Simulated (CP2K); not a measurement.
# C2H7AlO (SMILES C[CH2][AlH][OH]): GFN1-xTB

Aim: the vertical ionisation energy of C2H7AlO at GFN1-xTB, from 2 runs. 

The results are computed with CP2K 2026.2.

## 1. The structure to begin with

C2H7AlO: 11 atoms, total charge 0, spin state singlet. As SMILES, `C[CH2][AlH][OH]`. Geometry: relaxed at PBE0-D4/def2-TZVP. This is one conformer, not always the lowest.

Bond lengths: C1–C2 1.529 Å, C2–Al3 1.957 Å, Al3–O4 1.701 Å, C1–H5 1.094 Å, C1–H6 1.094 Å, C1–H7 1.094 Å, C2–H8 1.098 Å, C2–H9 1.098 Å, Al3–H10 1.582 Å, O4–H11 0.956 Å. Some angles: C1–C2–Al3 116.3°, C2–Al3–O4 121.1°, C1–C2–H8 110.2°, C1–C2–H9 110.2°, Al3–C2–H8 107.6°, Al3–C2–H9 107.6°, C2–C1–H5 111.7°, C2–C1–H6 112.3°, C2–C1–H7 111.7°, C2–Al3–H10 123.9°.

## 2. The energy at GFN1-xTB

job.inp reads:

```
&GLOBAL
  PROJECT_NAME job
  RUN_TYPE ENERGY
  PRINT_LEVEL MEDIUM
&END

&FORCE_EVAL
  METHOD QS
  &DFT
    # Quickstep
    &QS
      METHOD XTB
      EPS_DEFAULT 1.0E-10
      &XTB
        GFN_TYPE 1
        CHECK_ATOMIC_CHARGES F
      &END
    &END
    # isolated system
    &POISSON
      PERIODIC NONE
      POISSON_SOLVER ANALYTIC
    &END
    &SCF
      SCF_GUESS ATOMIC
      EPS_SCF 1.0E-06
      MAX_SCF 150
      ADDED_MOS 8
      &DIAGONALIZATION
        ALGORITHM STANDARD
      &END
      &MIXING
        METHOD DIRECT_P_MIXING
        ALPHA 0.4
      &END
      &SMEAR ON
        METHOD FERMI_DIRAC
        ELECTRONIC_TEMPERATURE [K] 300
      &END
    &END
    # extra output
    &PRINT
      &MOMENTS
        PERIODIC F
        REFERENCE COM
        MAX_MOMENT 1
      &END
      &MO ON
        ENERGIES T
        OCCUPATION_NUMBERS T
        NDIGITS 6
        &EACH
          QS_SCF 0
        &END
        ADD_LAST NUMERIC
      &END
      &HIRSHFELD OFF
      &END
    &END
  &END
  # atoms, cell and kinds
  &SUBSYS
    &CELL
      ABC 20.4 19.2 19.9
      PERIODIC NONE
    &END
    &COORD
      UNIT bohr
      C     -2.1006196     1.5673388     0.2010669
      C      0.3324028     0.7332137     1.5155604
      Al     2.3706614    -1.7912714    -0.2604043
      O      1.4411051    -2.9797202    -3.0978280
      H     -3.3844995    -0.0224877    -0.1109269
      H     -3.1418587     2.9763186     1.2993757
      H     -1.7207846     2.4061883    -1.6495419
      H     -0.0931635    -0.0188973     3.4028298
      H      1.5473078     2.3750078     1.8857577
      H      4.9554288    -2.8774860     0.7793231
      H     -0.0827700    -2.4757302    -3.9264729
    &END
    &TOPOLOGY
      &CENTER_COORDINATES
      &END
    &END
  &END
&END
```

On the command line:

```bash
$ OMP_NUM_THREADS=1 cp2k.psmp -i job.inp -o job.out
```

Output:

```text
CP2K| version string:                                       CP2K version 2026.2
[...]
 GLOBAL| Method name                                                        CP2K
[...]
 GLOBAL| Run type                                                         ENERGY
[...]
                             - Atoms:                                         11
[...]
                             - Spherical basis functions:                     35
[...]
 Number of electrons:                                                         24
[...]
     1 P_Mix/Diag. 0.40E+00    0.0     0.75948242       -13.9186392768 -1.39E+01
[...]
    15 DIIS/Diag.  0.14E-06    0.0     0.00000030       -14.0300002441 -2.85E-12
  *** SCF run converged in    15 steps ***
[...]
  Fermi energy:                                                -0.24593643833127
[...]
 TB_DIPOLE| Moment [Debye]         -1.26341317       1.25650103       0.62124278
 TB_DIPOLE| Derivative [a.u.]       0.00000000       0.00000000       0.00000000
[...]
 ENERGY| Total FORCE_EVAL ( QS ) energy [hartree]            -14.030000244110344
[...]
```

Run time: 0.82 s. Hardware: 1 thread of Intel Xeon 6975P-C (Granite Rapids), shared host; peak memory 0.2 GiB.

## 3. The doublet cation

Changes to job.inp since step 2:

```diff
@@ -5,7 +5,8 @@
 &END
-
 &FORCE_EVAL
-  METHOD QS
+  METHOD Quickstep
   &DFT
-    # Quickstep
+    CHARGE 1
+    MULTIPLICITY 2
+    LSD T
     &QS
@@ -18,3 +19,2 @@
     &END
-    # isolated system
     &POISSON
@@ -38,5 +38,5 @@
         ELECTRONIC_TEMPERATURE [K] 300
+        FIXED_MAGNETIC_MOMENT 1.0
       &END
     &END
-    # extra output
     &PRINT
@@ -60,3 +60,2 @@
   &END
-  # atoms, cell and kinds
   &SUBSYS
```

On the command line:

```bash
$ OMP_NUM_THREADS=1 cp2k.psmp -i job.inp > job.out 2>&1
```

Output:

```text
CP2K| version string:                                       CP2K version 2026.2
[...]
 GLOBAL| Method name                                                        CP2K
[...]
 GLOBAL| Run type                                                         ENERGY
[...]
                             - Atoms:                                         11
[...]
                             - Spherical basis functions:                     35
[...]
 Number of electrons:                                                         12
[...]
     1 P_Mix/Diag. 0.40E+00    0.0     0.66347303       -13.3564738284 -1.34E+01
[...]
    17 DIIS/Diag.  0.36E-06    0.0     0.00000081       -13.5052093640 -1.37E-13
  *** SCF run converged in    17 steps ***
[...]
  Fermi energy:                                                -0.56445432178456
[...]
 TB_DIPOLE| Moment [Debye]         -0.89324678       2.31052139       2.65414052
 TB_DIPOLE| Derivative [a.u.]       0.00000000       0.00000000       0.00000000
[...]
 ENERGY| Total FORCE_EVAL ( QS ) energy [hartree]            -13.505209364034959
[...]
```

Wall time 0.82 s (1 thread of Intel Xeon 6975P-C (Granite Rapids), shared host); peak memory 0.2 GiB.

## 4. Results

Level: GFN1-xTB.

```
                                                  quantity         value
                             singlet C2H7AlO: total energy  -14.03000 Eh
singlet C2H7AlO: dipole moment (from atomic charges alone)        1.89 D
                              singlet C2H7AlO: HOMO energy     -11.20 eV
                              singlet C2H7AlO: LUMO energy      -5.80 eV
                            singlet C2H7AlO: HOMO–LUMO gap       5.40 eV
                        singlet C2H7AlO: dispersion energy  -7.66 kJ/mol
                              doublet cation: total energy  -13.50521 Eh
        doublet cation: HOMO energy (highest over α and β)     -17.35 eV
         doublet cation: LUMO energy (lowest over α and β)     -17.35 eV
                         doublet cation: dispersion energy  -7.66 kJ/mol
        vertical ionisation energy (to the doublet cation)     14.280 eV
```

In words: Removing an electron at fixed nuclei costs 14.28 eV (329 kcal/mol). xTB total energies overstate such differences by several eV unless an empirical shift is taken off; none is applied here. The dipole (singlet C2H7AlO) comes from point charges on the atoms alone, without atomic dipoles, so it is partial. HOMO and LUMO (doublet cation) coincide because both belong to a partly filled level; that is no closing of a gap.
